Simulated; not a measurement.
# CH5OSSi (charge +1): molecular dynamics

Purpose: to follow the molecule's vibrations and see whether its bonds hold. The start is relaxed first. Runs: 400 steps of 0.5 fs under a Nosé-Hoover thermostat at 1000 K; 400 steps of 1 fs at constant energy, with velocities drawn for 50 K. SMILES of the start: OC([SiH3])=[SH+].

Method: RKS PBE/STO-3G.

### 1 The system as given

Bond lengths: O1–C2 1.292 Å, C2–Si3 1.972 Å, C2–S4 1.682 Å, O1–H5 0.974 Å, Si3–H6 1.459 Å, Si3–H7 1.456 Å, Si3–H8 1.461 Å, S4–H9 1.345 Å. Angles: O1–C2–Si3 121.4°, O1–C2–S4 113.9°, Si3–C2–S4 124.7°, C2–O1–H5 116.2°, C2–Si3–H6 100.6°, C2–Si3–H7 103.4°, C2–Si3–H8 101.5°, H6–Si3–H7 115.9°, H6–Si3–H8 115.0°, H7–Si3–H8 116.8°, C2–S4–H9 96.5°.

As a file:

```xyz
9

O    -0.5191    0.8782   -1.5654
C    -0.5914    0.3419   -0.3920
Si    0.9932   -0.4513    0.4743
S    -2.1400    0.3441    0.2641
H     0.3638    0.8951   -1.9761
H     0.8916   -1.8298    0.0080
H     0.7436   -0.2410    1.8938
H     2.0745    0.3258   -0.1265
H    -1.8161   -0.2630    1.4196
```

### 2 Relaxing the start

File input.yaml:

```yaml
crystal:
  periodic: [false, false, false]
  atoms:
    - { symbol: O, position_ang: [-0.51908, 0.87824, -1.56544] }
    - { symbol: C, position_ang: [-0.59142, 0.34191, -0.39196] }
    - { symbol: Si, position_ang: [0.99316, -0.4513, 0.47435] }
    - { symbol: S, position_ang: [-2.14002, 0.34405, 0.26415] }
    - { symbol: H, position_ang: [0.36376, 0.89512, -1.97613] }
    - { symbol: H, position_ang: [0.89162, -1.82981, 0.00805] }
    - { symbol: H, position_ang: [0.7436, -0.241, 1.89379] }
    - { symbol: H, position_ang: [2.07445, 0.32576, -0.12645] }
    - { symbol: H, position_ang: [-1.81609, -0.26298, 1.41964] }
total_charge: 1
basis:
  gaussian: { orbitals: STO-3G }
hamiltonian:
  xc: pbe
relax:
  f_tol: 0.02
  max_steps: 40
scf:
  lower_state_search: "off"
```

On the command line:

```
$ dft run input.yaml --threads 1 --pin off --max-ram 2048MiB --backend cpu --events-out ev --progress --plain --runs-dir out
```

Log (excerpt; [...] marks lines left out):

```text
Warning: RAYON_NUM_THREADS=1 ignored (pool sized by the plan → 1); use --threads N
[...]
Functional definition: PBE
[...]
445 factors; integrals over basis functions are off by at most 1.3e-5 eV
[...]
mean field -21607.05154398 eV, -794.0444984557 hartree, gradient 5.4e-6 eV, S^2 0.000000; 0 other end points of the search recorded, 0 dependent functions left out
[...]
reference -21607.05156459 eV, -794.0444992132 hartree; 24, 24 occupied and 9, 9 virtual orbitals, 445 factors
relax step   1: F+E_penalty+E_count = -21607.05154398 eV  Δ(F+E_penalty+E_count) = +0.000e0 eV  max|allowed force component| = 3.644e0 eV/Å  Δτ_max = 0.0000 Å  (14 SCF iters, accepted)
[...]
relax step   5: F+E_penalty+E_count = -21607.48628461 eV  Δ(F+E_penalty+E_count) = -5.082e-3 eV  max|allowed force component| = 1.073e-1 eV/Å  Δτ_max = 0.0390 Å  (21 SCF iters, accepted)
[...]
relax step   9: F+E_penalty+E_count = -21607.48998048 eV  Δ(F+E_penalty+E_count) = -1.135e-3 eV  max|allowed force component| = 1.109e-1 eV/Å  Δτ_max = 0.0776 Å  (18 SCF iters, accepted)
[...]
relax step  13: F+E_penalty+E_count = -21607.49347566 eV  Δ(F+E_penalty+E_count) = -5.095e-4 eV  max|allowed force component| = 8.858e-2 eV/Å  Δτ_max = 0.0543 Å  (20 SCF iters, accepted)
[...]
relax step  15: F+E_penalty+E_count = -21607.49427087 eV  Δ(F+E_penalty+E_count) = -4.145e-4 eV  max|allowed force component| = 2.121e-2 eV/Å  Δτ_max = 0.0174 Å  (21 SCF iters, accepted)
[...]
relax step  16: F+E_penalty+E_count = -21607.49437374 eV  Δ(F+E_penalty+E_count) = -1.029e-4 eV  max|allowed force component| = 1.642e-2 eV/Å  Δτ_max = 0.0188 Å  (21 SCF iters, accepted)
Total energy: -21607.49439370 eV, -794.0607728829 hartree
Atom 0 at    -0.526262     1.094741    -1.524777 Å, force    -0.000876     0.001221     0.016419 eV/Å
Atom 1 at    -0.591603     0.344657    -0.377053 Å, force     0.004483    -0.003918    -0.016322 eV/Å
Atom 2 at     0.964877    -0.445316     0.443063 Å, force    -0.007383     0.008723     0.000171 eV/Å
Atom 3 at    -2.230394     0.221459     0.187623 Å, force     0.001065    -0.001266     0.002912 eV/Å
Atom 4 at     0.478197     1.127709    -1.799444 Å, force    -0.001054    -0.003338    -0.003096 eV/Å
Atom 5 at     0.734420    -1.883400     0.404388 Å, force    -0.003326    -0.008739    -0.000077 eV/Å
Atom 6 at     1.007605     0.094649     1.795378 Å, force     0.002343     0.002802     0.007020 eV/Å
Atom 7 at     2.056892     0.001650    -0.411021 Å, force     0.006315     0.002813    -0.004252 eV/Å
Atom 8 at    -1.893752    -0.556158     1.281844 Å, force    -0.001567     0.001703    -0.002775 eV/Å
Dipole moment:     0.264624    -0.068744     0.043171 e Å
Checks for a lower state left out: stability, starts, cluster_reference, orbital_swaps, neighbouring_geometries, increment
```

Wall time 27 s (1 thread of Arm Neoverse V1, shared host); peak memory 0.13 GiB.

Step by step:

| step | energy from step 1 (eV) | largest force component (eV/Å) |
| --- | --- | --- |
| 1 | 0.0000 | 3.6441 |
| 2 | -0.3516 | 1.6468 |
| 3 | -0.4289 | 0.2923 |
| 4 | -0.4297 | 0.2085 |
| 5 | -0.4347 | 0.1073 |
| 6 | -0.4355 | 0.0803 |
| 7 | -0.4365 | 0.0593 |
| 8 | -0.4373 | 0.0609 |
| 9 | -0.4384 | 0.1109 |
| 10 | -0.4393 | 0.0843 |
| 11 | -0.4408 | 0.0774 |
| 12 | -0.4414 | 0.0760 |
| 13 | -0.4419 | 0.0886 |
| 14 | -0.4423 | 0.0763 |
| 15 | -0.4427 | 0.0212 |
| 16 | -0.4428 | 0.0164 |

Step 1 is the start.

After: Bond lengths: O1–C2 1.373 Å, C2–Si3 1.929 Å, C2–S4 1.738 Å, O1–H5 1.042 Å, Si3–H6 1.457 Å, Si3–H7 1.457 Å, Si3–H8 1.457 Å, S4–H9 1.384 Å. Angles: O1–C2–Si3 122.8°, O1–C2–S4 110.8°, Si3–C2–S4 126.4°, C2–O1–H5 106.5°, C2–Si3–H6 105.4°, C2–Si3–H7 105.5°, C2–Si3–H8 103.3°, H6–Si3–H7 113.3°, H6–Si3–H8 113.9°, H7–Si3–H8 114.1°, C2–S4–H9 93.9°.

### 3 Run 1

400 steps of 0.5 fs under a Nosé-Hoover thermostat at 1000 K, from the relaxed start.

File input.yaml:

```yaml
crystal:
  periodic: [false, false, false]
  atoms:
    - { symbol: O, position_ang: [-0.526262, 1.094741, -1.524777] }
    - { symbol: C, position_ang: [-0.591603, 0.344657, -0.377053] }
    - { symbol: Si, position_ang: [0.964877, -0.445316, 0.443063] }
    - { symbol: S, position_ang: [-2.230394, 0.221459, 0.187623] }
    - { symbol: H, position_ang: [0.478197, 1.127709, -1.799444] }
    - { symbol: H, position_ang: [0.73442, -1.8834, 0.404388] }
    - { symbol: H, position_ang: [1.007605, 0.094649, 1.795378] }
    - { symbol: H, position_ang: [2.056892, 0.00165, -0.411021] }
    - { symbol: H, position_ang: [-1.893752, -0.556158, 1.281844] }
total_charge: 1
basis:
  gaussian: { orbitals: STO-3G }
hamiltonian:
  xc: pbe
md:
  timestep: 0.5
  n_steps: 400
  ensemble: nvt_nose_hoover
  temperature: 1000.0
  initial_velocities: maxwell_boltzmann
  seed: 862608
scf:
  lower_state_search: "off"
```

On the command line:

```
$ dft run input.yaml --threads 1 --pin off --max-ram 2048MiB --backend cpu --events-out ev --progress --plain --runs-dir out
```

Log (excerpt; [...] marks lines left out):

```text
Warning: RAYON_NUM_THREADS=1 ignored (pool sized by the plan → 1); use --threads N
[...]
[... 1 set-up line as earlier in the session ...]
[...]
445 factors; integrals over basis functions are off by at most 9.9e-6 eV
[...]
mean field -21607.49437654 eV, -794.0607722522 hartree, gradient 7.6e-6 eV, S^2 0.000000; 0 other end points of the search recorded, 0 dependent functions left out
[...]
reference -21607.49439661 eV, -794.0607729898 hartree; 24, 24 occupied and 9, 9 virtual orbitals, 445 factors
md step     0: t =     0.00 fs  T =  1000.0 K  F+E_penalty+E_count = -21607.49437654 eV  E_kin = 0.904820 eV  conserved = -21606.58955655 eV  (14 SCF iters)
[...]
md step    20: t =    10.00 fs  T =   220.1 K  F+E_penalty+E_count = -21606.78304045 eV  E_kin = 0.199188 eV  conserved = -21606.58492482 eV  (22 SCF iters)
[...]
md step    40: t =    20.00 fs  T =   631.5 K  F+E_penalty+E_count = -21607.14870095 eV  E_kin = 0.571435 eV  conserved = -21606.58652628 eV  (22 SCF iters)
[...]
md step    60: t =    30.00 fs  T =   565.8 K  F+E_penalty+E_count = -21607.08036872 eV  E_kin = 0.511939 eV  conserved = -21606.58721175 eV  (22 SCF iters)
[...]
md step    78: t =    39.00 fs  T =   579.2 K  F+E_penalty+E_count = -21607.07813969 eV  E_kin = 0.524050 eV  conserved = -21606.58855479 eV  (21 SCF iters)
md step    79: t =    39.50 fs  T =   535.7 K  F+E_penalty+E_count = -21607.03779608 eV  E_kin = 0.484735 eV  conserved = -21606.58850063 eV  (22 SCF iters)
```

### 4 The output, continued: dynamics from the start

Output, continued (excerpt; [...] marks lines left out):

```text
md step    80: t =    40.00 fs  T =   460.2 K  F+E_penalty+E_count = -21606.96778727 eV  E_kin = 0.416400 eV  conserved = -21606.58770984 eV  (22 SCF iters)
[...]
md step   106: t =    53.00 fs  T =   759.8 K  F+E_penalty+E_count = -21607.20936005 eV  E_kin = 0.687483 eV  conserved = -21606.58853613 eV  (22 SCF iters)
[...]
md step   132: t =    66.00 fs  T =   813.0 K  F+E_penalty+E_count = -21607.22094272 eV  E_kin = 0.735630 eV  conserved = -21606.58767306 eV  (22 SCF iters)
[...]
md step   158: t =    79.00 fs  T =   589.2 K  F+E_penalty+E_count = -21606.96536380 eV  E_kin = 0.533076 eV  conserved = -21606.58693614 eV  (22 SCF iters)
[...]
md step   182: t =    91.00 fs  T =   717.7 K  F+E_penalty+E_count = -21607.02637055 eV  E_kin = 0.649401 eV  conserved = -21606.58776113 eV  (22 SCF iters)
md step   183: t =    91.50 fs  T =   709.4 K  F+E_penalty+E_count = -21607.01623553 eV  E_kin = 0.641861 eV  conserved = -21606.58797785 eV  (22 SCF iters)
```

### 5 The output, continued: dynamics from the start

The log, continued (excerpt; [...] marks lines left out):

```text
md step   184: t =    92.00 fs  T =   668.6 K  F+E_penalty+E_count = -21606.97615104 eV  E_kin = 0.604929 eV  conserved = -21606.58754463 eV  (22 SCF iters)
[...]
md step   205: t =   102.50 fs  T =   680.0 K  F+E_penalty+E_count = -21606.93097343 eV  E_kin = 0.615261 eV  conserved = -21606.58510374 eV  (22 SCF iters)
[...]
md step   226: t =   113.00 fs  T =   554.0 K  F+E_penalty+E_count = -21606.76389143 eV  E_kin = 0.501290 eV  conserved = -21606.58476616 eV  (21 SCF iters)
[...]
md step   247: t =   123.50 fs  T =   742.4 K  F+E_penalty+E_count = -21606.87618283 eV  E_kin = 0.671782 eV  conserved = -21606.58578888 eV  (22 SCF iters)
[...]
md step   399: t =   199.50 fs  T =  1133.5 K  F+E_penalty+E_count = -21606.95563154 eV  E_kin = 1.025611 eV  conserved = -21606.58733237 eV  (22 SCF iters)
[...]
Atom 0 at    -0.452218     1.243172    -1.385457 Å, force    -0.698860    -0.252666     0.943690 eV/Å
Atom 1 at    -0.651278     0.401517    -0.275422 Å, force     3.380687    -0.355700    -1.993245 eV/Å
Atom 2 at     0.981938    -0.463007     0.427514 Å, force    -1.102737     3.644261     1.613535 eV/Å
Atom 3 at    -2.273545     0.143574     0.098113 Å, force    -1.765364     0.178790     0.042156 eV/Å
Atom 4 at     0.576429     1.299837    -1.597896 Å, force    -0.313079    -0.195724     0.553543 eV/Å
Atom 5 at     1.046744    -0.129391     1.840769 Å, force    -0.265533    -0.089014     0.110697 eV/Å
Atom 6 at     2.011352     0.244982    -0.219301 Å, force     0.775098     0.928118    -0.845085 eV/Å
Atom 7 at     1.218036    -1.758473     0.188782 Å, force    -0.155183    -3.790207    -0.806179 eV/Å
Atom 8 at    -2.036271    -0.935844     0.916648 Å, force     0.144971    -0.067859     0.380889 eV/Å
Dipole moment:     0.107079    -0.137916     0.023545 e Å
Checks for a lower state left out: stability, starts, cluster_reference, orbital_swaps, neighbouring_geometries, increment
```

Run time: 7.8 min. Hardware: 1 thread of Arm Neoverse V1, shared host; peak memory 0.077 GiB.

### 6 The trajectory

One step in 29; energies are changes from step 0:

| time (fs) | T (K) | potential energy change (meV/atom) | conserved energy change (meV/atom) |
| --- | --- | --- | --- |
| 0.0 | 1000 | 0.0 | 0.00 |
| 14.5 | 565 | 44.5 | 0.36 |
| 29.0 | 367 | 66.2 | 0.60 |
| 43.5 | 500 | 55.0 | 0.21 |
| 58.0 | 528 | 56.6 | 0.20 |
| 72.5 | 511 | 64.4 | 0.48 |
| 87.0 | 509 | 71.3 | 0.50 |
| 101.5 | 599 | 70.2 | 0.58 |
| 116.0 | 698 | 68.2 | 0.50 |
| 130.5 | 734 | 72.8 | 0.40 |
| 145.0 | 825 | 71.6 | 0.49 |
| 159.5 | 904 | 70.1 | 0.40 |
| 174.0 | 633 | 103.1 | 0.77 |
| 188.5 | 801 | 90.7 | 0.73 |
| 200.0 | 1040 | 69.7 | 0.49 |

time (fs), T (K) and a bar:
```
      0.0       1000 #############################
      8.5        168 
     17.5        759 ####################
     26.0        533 #############
     35.0        434 #########
     43.5        500 ###########
     52.0        823 #######################
     61.0        221 ##
     69.5        834 #######################
     78.5        615 ###############
     87.0        509 ############
     95.5        621 ################
    104.5        814 ######################
    113.0        554 #############
    121.5        770 #####################
    130.5        734 ###################
    139.0        743 ####################
    148.0        821 ######################
    156.5        817 ######################
    165.0        910 ##########################
    174.0        633 ################
    182.5        896 #########################
    191.5        861 ########################
    200.0       1040 ##############################
```

Maxima of the velocity power spectrum (cm⁻¹, relative height; resolution about 330 cm⁻¹): 1000 (100), 2540 (79).

### 7 Frames from the trajectory

Extended XYZ, with forces in eV/Å:

```xyz
9
time_fs=25.0 T=526 dE=0.4441
O    -0.501    1.113   -1.455    0.292    0.184   -0.895
C    -0.601    0.287   -0.385   -0.924   -0.044    1.391
Si    0.996   -0.426    0.419    0.453   -2.276    1.249
S    -2.276    0.227    0.169    0.662    0.350   -0.820
H     0.499    1.060   -1.741    0.011    0.213   -0.208
H     0.859   -1.846    0.940   -0.370    0.932   -1.169
H     1.280    0.125    1.762   -0.034    0.898   -0.770
H     1.965   -0.356   -0.694   -0.205    0.329    0.473
H    -1.956   -0.515    1.255    0.115   -0.587    0.749
9
time_fs=50.0 T=568 dE=0.4506
O    -0.512    1.103   -1.453    0.979    0.911   -0.851
C    -0.566    0.377   -0.320   -2.047   -1.460    0.997
Si    1.001   -0.454    0.424   -0.226   -0.815    1.059
S    -2.274    0.214    0.153    0.782    0.830   -0.978
H     0.515    1.157   -1.646   -0.255    0.263   -0.480
H     0.547   -1.848    1.038    0.789    2.251   -0.875
H     1.387    0.673    1.371   -0.028   -1.254   -0.632
H     1.845   -0.532   -0.808   -0.313   -0.004    0.799
H    -2.037   -0.687    1.123    0.319   -0.724    0.962
9
time_fs=75.0 T=350 dE=0.7326
O    -0.523    1.176   -1.462    0.788    0.361   -0.803
C    -0.581    0.353   -0.394   -0.915   -0.680    1.970
Si    0.974   -0.456    0.461   -0.466   -1.099   -1.024
S    -2.240    0.186    0.158    0.019    0.460   -0.723
H     0.502    1.179   -1.645   -0.060    0.440   -0.687
H     0.206   -1.732    1.047    1.726    2.187   -0.223
H     1.750    0.749    0.991   -0.927   -1.303    0.339
H     1.754   -0.833   -0.768   -0.529    0.025    0.812
H    -1.963   -0.533    1.285    0.363   -0.392    0.339
9
time_fs=100.0 T=621 dE=0.6048
O    -0.536    1.234   -1.480    0.600    0.154   -0.480
C    -0.589    0.403   -0.408    0.161   -1.505    0.857
Si    0.917   -0.475    0.442    1.321   -0.261    3.128
S    -2.193    0.164    0.164   -0.695   -0.105    0.491
H     0.463    1.162   -1.761   -0.018    0.528   -0.394
H     0.434   -1.398    1.672    0.446    1.655   -2.329
H     1.714    0.709    1.018   -1.009   -1.129   -0.634
H     1.883   -1.217   -0.405   -0.817    0.292   -0.223
H    -1.841   -0.720    1.195    0.011    0.371   -0.416
9
time_fs=125.0 T=645 dE=0.7138
O    -0.532    1.232   -1.471    0.347    0.424   -0.429
C    -0.580    0.335   -0.445    0.029    0.749    1.344
Si    0.935   -0.449    0.452   -0.394   -0.747    3.462
S    -2.202    0.165    0.162    0.204   -1.206    0.443
H     0.475    1.477   -1.643   -0.362   -0.313   -0.045
H     0.458   -1.066    1.825    0.081    0.486   -2.427
H     1.912    0.476    1.106   -0.280    0.034   -1.414
H     1.250   -1.405   -0.572    0.752   -0.395   -0.213
H    -1.827   -0.871    1.078   -0.379    0.969   -0.722
9
time_fs=150.0 T=886 dE=0.6113
O    -0.508    1.232   -1.431   -0.790    0.020    0.151
C    -0.557    0.427   -0.312   -0.849   -0.759   -1.250
Si    0.986   -0.482    0.447   -2.316    2.422    3.009
S    -2.256    0.145    0.116    1.427   -0.321    1.227
H     0.425    1.266   -1.889    0.326   -0.220    0.679
H     0.409   -0.782    1.849    1.078    0.166   -1.596
H     1.739    0.748    0.327    1.050   -0.260    0.230
H     1.224   -1.556   -0.386    0.626   -1.715   -1.336
H    -1.869   -0.601    1.282   -0.552    0.667   -1.114
9
time_fs=175.0 T=623 dE=0.9390
O    -0.469    1.196   -1.378   -1.275   -0.034    0.079
C    -0.596    0.331   -0.297    0.825    1.621   -0.775
Si    1.003   -0.414    0.442   -1.891    0.615    2.350
S    -2.284    0.154    0.094    0.420   -0.652    0.784
H     0.503    1.502   -1.577    0.310   -0.694    0.465
H     0.677   -0.884    1.809    0.652    0.971   -0.131
H     2.062    0.188   -0.246    1.373    1.500    0.103
H     0.962   -1.563   -0.232   -0.269   -3.694   -2.086
H    -2.034   -0.627    1.249   -0.146    0.369   -0.790
9
time_fs=200.0 T=1040 dE=0.6269
O    -0.452    1.243   -1.385   -0.699   -0.253    0.944
C    -0.651    0.402   -0.275    3.381   -0.356   -1.993
Si    0.982   -0.463    0.427   -1.103    3.644    1.613
S    -2.273    0.144    0.098   -1.765    0.179    0.042
H     0.576    1.300   -1.598   -0.313   -0.196    0.553
H     1.047   -0.129    1.841   -0.266   -0.089    0.111
H     2.011    0.245   -0.219    0.775    0.928   -0.845
H     1.218   -1.758    0.189   -0.155   -3.790   -0.806
H    -2.036   -0.936    0.917    0.145   -0.068    0.381
```

Reading of run 1. Against a set 1000 K the second half averages 772 K with a spread of 157 K; 77 meV/atom has gone into potential energy, and a thermostat that acts over some 100 fs has not made it up in 200 fs. The conserved energy strays from its start by at most 0.88 meV/atom, 1.3 % of the mean kinetic energy, so a step of 0.5 fs is short enough over this time. The bonds all hold.

### 8 Run 2

400 steps of 1 fs at constant energy, with velocities drawn for 50 K, starting from the last frame of an earlier run, with new velocities. H is given a mass of 10 u.

File input.yaml:

```yaml
crystal:
  periodic: [false, false, false]
  atoms:
    - { symbol: O, position_ang: [-0.452218, 1.243172, -1.385457] }
    - { symbol: C, position_ang: [-0.651278, 0.401517, -0.275422] }
    - { symbol: Si, position_ang: [0.981938, -0.463007, 0.427514] }
    - { symbol: S, position_ang: [-2.273545, 0.143574, 0.098113] }
    - { symbol: H, position_ang: [0.576429, 1.299837, -1.597896] }
    - { symbol: H, position_ang: [1.046744, -0.129391, 1.840769] }
    - { symbol: H, position_ang: [2.011352, 0.244982, -0.219301] }
    - { symbol: H, position_ang: [1.218036, -1.758473, 0.188782] }
    - { symbol: H, position_ang: [-2.036271, -0.935844, 0.916648] }
total_charge: 1
basis:
  gaussian: { orbitals: STO-3G }
hamiltonian:
  xc: pbe
md:
  timestep: 1.0
  n_steps: 400
  ensemble: nve
  temperature: 50.0
  initial_velocities: maxwell_boltzmann
  seed: 928183
  masses: [{ species: H, mass: 10.0 }]
scf:
  lower_state_search: "off"
```

On the command line:

```
$ dft run input.yaml --threads 1 --pin off --max-ram 2048MiB --backend cpu --events-out ev --progress --plain --runs-dir out
```

Log (excerpt; [...] marks lines left out):

```text
Warning: RAYON_NUM_THREADS=1 ignored (pool sized by the plan → 1); use --threads N
[...]
[... 1 set-up line as earlier in the session ...]
[...]
445 factors; integrals over basis functions are off by at most 1.2e-5 eV
[...]
mean field -21606.86750070 eV, -794.0377349899 hartree, gradient 6.7e-6 eV, S^2 0.000000; 0 other end points of the search recorded, 0 dependent functions left out
[...]
reference -21606.86752060 eV, -794.0377357211 hartree; 24, 24 occupied and 9, 9 virtual orbitals, 445 factors
md step     0: t =     0.00 fs  T =    50.0 K  F+E_penalty+E_count = -21606.86750070 eV  E_kin = 0.045241 eV  conserved = -21606.82225970 eV  (14 SCF iters)
[...]
md step    20: t =    20.00 fs  T =   416.7 K  F+E_penalty+E_count = -21607.20171500 eV  E_kin = 0.377057 eV  conserved = -21606.82465807 eV  (22 SCF iters)
[...]
md step    40: t =    40.00 fs  T =   372.5 K  F+E_penalty+E_count = -21607.16169726 eV  E_kin = 0.337000 eV  conserved = -21606.82469676 eV  (22 SCF iters)
[...]
md step    60: t =    60.00 fs  T =   339.4 K  F+E_penalty+E_count = -21607.13123501 eV  E_kin = 0.307055 eV  conserved = -21606.82418034 eV  (21 SCF iters)
[...]
md step    78: t =    78.00 fs  T =   450.2 K  F+E_penalty+E_count = -21607.23188352 eV  E_kin = 0.407330 eV  conserved = -21606.82455333 eV  (22 SCF iters)
md step    79: t =    79.00 fs  T =   393.4 K  F+E_penalty+E_count = -21607.18002765 eV  E_kin = 0.355933 eV  conserved = -21606.82409455 eV  (22 SCF iters)
```

### 9 The output, continued: dynamics from the last frame of an earlier run

The log, continued (excerpt; [...] marks lines left out):

```text
md step    80: t =    80.00 fs  T =   341.5 K  F+E_penalty+E_count = -21607.13264674 eV  E_kin = 0.308959 eV  conserved = -21606.82368801 eV  (22 SCF iters)
[...]
md step   106: t =   106.00 fs  T =   448.3 K  F+E_penalty+E_count = -21607.23071886 eV  E_kin = 0.405643 eV  conserved = -21606.82507565 eV  (22 SCF iters)
[...]
md step   132: t =   132.00 fs  T =   317.8 K  F+E_penalty+E_count = -21607.11143855 eV  E_kin = 0.287593 eV  conserved = -21606.82384601 eV  (22 SCF iters)
[...]
md step   158: t =   158.00 fs  T =   356.5 K  F+E_penalty+E_count = -21607.14685091 eV  E_kin = 0.322536 eV  conserved = -21606.82431471 eV  (22 SCF iters)
[...]
md step   182: t =   182.00 fs  T =   281.5 K  F+E_penalty+E_count = -21607.07843565 eV  E_kin = 0.254726 eV  conserved = -21606.82370951 eV  (22 SCF iters)
md step   183: t =   183.00 fs  T =   270.0 K  F+E_penalty+E_count = -21607.06784205 eV  E_kin = 0.244296 eV  conserved = -21606.82354621 eV  (22 SCF iters)
```

(Continued in part 2 of 2.)
